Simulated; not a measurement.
# Zr32O63: the cost of one run

Method: DFT PBE, scalar-relativistic, plane waves, PAW.

## (1) Starting point

Symmetry: P1, No. 1, triclinic system. Conventional cell: a = 10.280 Å, b = 10.280 Å, c = 10.280 Å, α = 90.00°, β = 90.00°, γ = 90.00°. Around Zr (site symmetry 1) lie 7 O at 2.14 to 2.33 Å. Zr (site symmetry 1) has 7 O at 2.09 to 2.38 Å as nearest neighbours. Zr (site symmetry 1) has 7 O at 2.15 to 2.30 Å as nearest neighbours. Around Zr (site symmetry 1) lie 8 O at 2.10 to 2.30 Å. Zr (site symmetry 1) has 8 O at 2.16 to 2.34 Å as nearest neighbours. Around Zr (site symmetry 1) lie 8 O at 2.05 to 2.33 Å. Zr (site symmetry 1) is surrounded by 8 O at 2.06 to 2.35 Å. Around Zr (site symmetry 1) lie 8 O at 2.19 to 2.34 Å. Only part of the 95 independent sites is listed.

The input asks for a charge of +2 e on the cell.

Structure file:

```xyz
95
Lattice="10.2800 0.0000 0.0000 0.0000 10.2800 0.0000 0.0000 0.0000 10.2800" Properties=species:S:1:pos:R:3 pbc="T T T"
Zr    5.2294    0.0218    0.0048
Zr    7.6168    2.5561   -0.0177
Zr    7.7059   -0.0314    2.5678
Zr   -0.0239   -0.0657    0.0442
Zr    2.6141    2.6555    0.0025
Zr    5.1198    5.1127   -0.0773
Zr    7.7591    7.6549   -0.0593
Zr    2.5597    0.0743    2.5818
Zr    5.0888    2.5344    2.6013
Zr    7.7020    5.1016    2.5585
Zr    5.1773    0.0988    5.0778
Zr    7.6787    2.5298    5.0190
Zr    7.6638   -0.0512    7.7662
Zr   -0.0066    5.0588    0.0323
Zr    2.5522    7.6228   -0.0298
Zr   -0.0294    2.5263    2.5715
Zr    2.4576    5.1266    2.6207
Zr    5.1826    7.7654    2.6260
Zr    0.0744   -0.0559    5.1823
Zr    2.4770    2.5399    5.0443
Zr    5.1924    5.2067    5.1301
Zr    7.7987    7.6763    5.1475
Zr    2.5776   -0.0532    7.7319
Zr    5.2369    2.5188    7.7550
Zr    7.7023    5.2285    7.7342
Zr    0.0338    7.7422    2.5825
Zr   -0.0698    5.2096    5.0715
Zr    2.5819    7.7407    5.0981
Zr    0.0073    2.6284    7.7088
Zr    2.5256    4.9942    7.6614
Zr    5.1104    7.6842    7.6620
Zr    0.0189    7.6813    7.7045
O     9.1029    3.8987    1.2203
O     8.9910    1.3132    3.9167
O     1.2924    1.2585    1.2485
O     3.8873    3.8707    1.2592
O     6.4155    6.4042    1.3212
O     8.9605    9.0193    1.3276
O     3.8793    1.2433    3.9222
O     6.3911    3.8763    3.8173
O     8.9078    6.4363    3.8694
O     6.4211    1.2988    6.3926
O     8.9581    3.8466    6.5205
O     9.0357    1.2590    9.0229
O     1.2611    6.4021    1.3280
O     3.8287    8.9112    1.2397
O     1.2894    3.8614    3.9171
O     3.8192    6.4616    3.8763
O     6.4175    9.0368    3.8796
O     1.2419    1.3386    6.3640
O     3.8580    3.8551    6.4462
O     6.3887    6.4233    6.4180
O     9.0449    8.9552    6.4286
O     3.8419    1.2201    9.1288
O     6.4214    3.7807    9.0654
O     8.9415    6.4435    9.0381
O     1.2526    8.9735    3.8280
O     1.2785    6.3439    6.3632
O     3.8480    9.0469    6.4566
O     1.3715    3.8897    8.9694
O     3.8489    6.3235    8.9470
O     6.3740    9.0085    9.0274
O     1.2570    8.9656    8.9177
O     8.9886    3.8674    3.8773
O     1.2459    6.5244    3.9148
O     1.2802    3.8286    6.4089
O     3.8626    3.8541    3.8792
O     6.4634    6.4933    3.9124
O     8.9895    9.0144    3.8356
O     1.2556    1.3805    3.8320
O     6.5245    3.8375    6.4376
O     9.0495    6.4262    6.4447
O     1.2729    8.9712    6.4167
O     8.9625    3.9366    8.9866
O     1.3711    6.2907    8.9959
O     1.3131    3.8403    1.3397
O     3.8870    8.9813    3.8768
O     6.5656    1.2976    3.8700
O     3.8330    6.4317    6.3605
O     6.4151    9.1179    6.4784
O     9.0271    1.3402    6.5191
O     3.8847    3.9585    9.0485
O     6.4333    6.5110    8.8770
O     8.9664    9.0083    8.9494
O     1.2772    1.2531    8.9623
O     6.5606    3.8864    1.2823
O     9.0608    6.4131    1.3293
O     1.3025    9.0763    1.2140
O     3.8933    1.2911    6.3671
O     3.9083    8.9514    9.0760
O     6.4507    1.3198    8.9990
O     3.9002    6.3317    1.2887
O     6.3936    9.0091    1.2826
O     9.0258    1.2431    1.3770
O     3.9708    1.2746    1.2843
```

## (2) Relaxing the atoms: Zr32O63 defect cell, no spin, charge +2

The input, input.yaml:

```yaml
crystal:
  lattice:
    - [10.28, 0.0, 0.0]
    - [0.0, 10.28, 0.0]
    - [0.0, 0.0, 10.28]
  atoms:
    - { symbol: Zr, position: [0.5086995548, 0.0021231024, 0.0004693457] }
    - { symbol: Zr, position: [0.7409363195, 0.2486508356, -0.0017254814] }
    - { symbol: Zr, position: [0.7495975609, -0.0030496142, 0.2497868766] }
    - { symbol: Zr, position: [-0.0023210994, -0.0063903928, 0.004302638] }
    - { symbol: Zr, position: [0.2542865664, 0.2583150441, 0.0002433543] }
    - { symbol: Zr, position: [0.4980317246, 0.4973474711, -0.0075217768] }
    - { symbol: Zr, position: [0.7547780517, 0.7446446127, -0.005763845] }
    - { symbol: Zr, position: [0.2489997573, 0.007228348, 0.2511513437] }
    - { symbol: Zr, position: [0.4950205003, 0.2465321342, 0.2530410747] }
    - { symbol: Zr, position: [0.749219293, 0.4962605236, 0.2488811735] }
    - { symbol: Zr, position: [0.5036238145, 0.0096114338, 0.4939488165] }
    - { symbol: Zr, position: [0.7469532251, 0.2460906318, 0.4882340313] }
    - { symbol: Zr, position: [0.7455068481, -0.0049799405, 0.7554668189] }
    - { symbol: Zr, position: [-0.0006416062, 0.4921046428, 0.0031453086] }
    - { symbol: Zr, position: [0.2482671656, 0.7415216876, -0.0029019924] }
    - { symbol: Zr, position: [-0.0028628131, 0.2457495997, 0.2501445224] }
    - { symbol: Zr, position: [0.2390648941, 0.4986976563, 0.254927935] }
    - { symbol: Zr, position: [0.5041478494, 0.755390017, 0.2554445071] }
    - { symbol: Zr, position: [0.007235132, -0.0054392057, 0.5041139757] }
    - { symbol: Zr, position: [0.2409489809, 0.2470676795, 0.4906883655] }
    - { symbol: Zr, position: [0.5050979937, 0.5064870517, 0.4990398119] }
    - { symbol: Zr, position: [0.758631542, 0.7467182514, 0.5007325723] }
    - { symbol: Zr, position: [0.2507438993, -0.0051760471, 0.7521300905] }
    - { symbol: Zr, position: [0.5094308291, 0.2450149277, 0.7543742142] }
    - { symbol: Zr, position: [0.7492485075, 0.5086071367, 0.7523530562] }
    - { symbol: Zr, position: [0.0032889903, 0.7531282261, 0.2512115112] }
    - { symbol: Zr, position: [-0.006788733, 0.5067687885, 0.4933333219] }
    - { symbol: Zr, position: [0.2511603268, 0.7529867563, 0.4959245512] }
    - { symbol: Zr, position: [0.0007055604, 0.2556803613, 0.7498827604] }
    - { symbol: Zr, position: [0.2456777363, 0.4858183961, 0.7452731493] }
    - { symbol: Zr, position: [0.4971251034, 0.7474882424, 0.7453307579] }
    - { symbol: Zr, position: [0.0018350936, 0.7472047256, 0.7494676346] }
    - { symbol: O, position: [0.8854968353, 0.3792523625, 0.1187084794] }
    - { symbol: O, position: [0.874612155, 0.1277455521, 0.3809993728] }
    - { symbol: O, position: [0.125724642, 0.1224193475, 0.1214468548] }
    - { symbol: O, position: [0.378137461, 0.3765226672, 0.122487121] }
    - { symbol: O, position: [0.6240803907, 0.6229756906, 0.1285245995] }
    - { symbol: O, position: [0.8716441601, 0.8773658292, 0.1291416291] }
    - { symbol: O, position: [0.3773650259, 0.1209424132, 0.3815417921] }
    - { symbol: O, position: [0.6217013002, 0.3770741006, 0.3713359203] }
    - { symbol: O, position: [0.8665169735, 0.6260980071, 0.3763960854] }
    - { symbol: O, position: [0.6246233416, 0.1263427456, 0.6218462505] }
    - { symbol: O, position: [0.8714131088, 0.3741824412, 0.6342863658] }
    - { symbol: O, position: [0.8789631057, 0.1224708572, 0.8777174767] }
    - { symbol: O, position: [0.1226733236, 0.6227759689, 0.1291793969] }
    - { symbol: O, position: [0.3724452109, 0.8668500261, 0.1205909791] }
    - { symbol: O, position: [0.125430035, 0.3756226061, 0.3810389908] }
    - { symbol: O, position: [0.3715173843, 0.6285577127, 0.3770718227] }
    - { symbol: O, position: [0.6242752248, 0.8790653886, 0.3773935744] }
    - { symbol: O, position: [0.1208058926, 0.1302124705, 0.6190617611] }
    - { symbol: O, position: [0.3752899583, 0.3750118879, 0.6270653488] }
    - { symbol: O, position: [0.621471627, 0.6248300419, 0.6243160505] }
    - { symbol: O, position: [0.8798496516, 0.8711288196, 0.6253538207] }
    - { symbol: O, position: [0.3737293751, 0.1186865436, 0.8880161112] }
    - { symbol: O, position: [0.624653604, 0.3677691728, 0.8818512984] }
    - { symbol: O, position: [0.8697928721, 0.6268038423, 0.8791966542] }
    - { symbol: O, position: [0.1218461477, 0.8729042312, 0.3723722263] }
    - { symbol: O, position: [0.1243708122, 0.6171086519, 0.6189900942] }
    - { symbol: O, position: [0.374315241, 0.8800532691, 0.6280726857] }
    - { symbol: O, position: [0.1334115634, 0.3783757406, 0.872513964] }
    - { symbol: O, position: [0.3744025126, 0.615124545, 0.8703269693] }
    - { symbol: O, position: [0.620037163, 0.8763161159, 0.8781509231] }
    - { symbol: O, position: [0.1222744484, 0.872137638, 0.8674778413] }
    - { symbol: O, position: [0.8743785892, 0.3762070429, 0.3771681953] }
    - { symbol: O, position: [0.1211930494, 0.6346716424, 0.3808125405] }
    - { symbol: O, position: [0.1245367821, 0.3724358571, 0.6234358721] }
    - { symbol: O, position: [0.3757350699, 0.3749093983, 0.3773517937] }
    - { symbol: O, position: [0.6287401029, 0.63164515, 0.3805800817] }
    - { symbol: O, position: [0.874463866, 0.8768883775, 0.3731170857] }
    - { symbol: O, position: [0.1221438701, 0.1342939049, 0.3727633942] }
    - { symbol: O, position: [0.6346825769, 0.373302357, 0.626229694] }
    - { symbol: O, position: [0.8802986846, 0.6251163522, 0.6269120879] }
    - { symbol: O, position: [0.1238259494, 0.8726871359, 0.6241936915] }
    - { symbol: O, position: [0.8718398958, 0.382934742, 0.8741843453] }
    - { symbol: O, position: [0.1333787412, 0.6119401329, 0.8750895953] }
    - { symbol: O, position: [0.127733228, 0.3735709084, 0.1303241881] }
    - { symbol: O, position: [0.3781113441, 0.8736643963, 0.3771158038] }
    - { symbol: O, position: [0.6386764512, 0.1262256572, 0.3764567234] }
    - { symbol: O, position: [0.3728599644, 0.6256493047, 0.6187292743] }
    - { symbol: O, position: [0.6240355532, 0.8869532472, 0.6301907371] }
    - { symbol: O, position: [0.8781197503, 0.1303692688, 0.6341525048] }
    - { symbol: O, position: [0.3778871017, 0.3850723664, 0.8802032994] }
    - { symbol: O, position: [0.6258099198, 0.6333632128, 0.8635252201] }
    - { symbol: O, position: [0.8722210654, 0.8762927386, 0.8705637602] }
    - { symbol: O, position: [0.1242409611, 0.1218930404, 0.8718170466] }
    - { symbol: O, position: [0.6381903032, 0.3780519158, 0.1247376077] }
    - { symbol: O, position: [0.8813967277, 0.6238456348, 0.1293061268] }
    - { symbol: O, position: [0.1267063027, 0.8829113502, 0.1180940112] }
    - { symbol: O, position: [0.3787243243, 0.1255945999, 0.6193707034] }
    - { symbol: O, position: [0.3801820048, 0.8707569277, 0.8828756736] }
    - { symbol: O, position: [0.6274955886, 0.1283827042, 0.8753913297] }
    - { symbol: O, position: [0.3793994576, 0.6159258211, 0.125363462] }
    - { symbol: O, position: [0.6219443054, 0.8763748069, 0.1247706376] }
    - { symbol: O, position: [0.8779989197, 0.1209259171, 0.1339452913] }
    - { symbol: O, position: [0.3862639037, 0.1239869484, 0.1249271732] }
total_charge: 2
scf:
  occupations: { method: gaussian, width: 0.02 }
output:
  forces: true
  stress: false
  eigenvalues: true
hamiltonian:
  xc: pbe
kpoints:
  mp_grid: { grid: [1, 1, 1] }
relax:
  f_tol: 0.02
  adjacent_minimum: "off"
```

Command:

```console
$ dft run input.yaml --threads 8 --pin off --max-ram 20480MiB --backend cpu --events-out ev --progress --plain --runs-dir out
```

What time and memory should one allow on 8 threads of Arm Neoverse V2, shared host?

About 63 s, with a peak of 1.8 GiB.
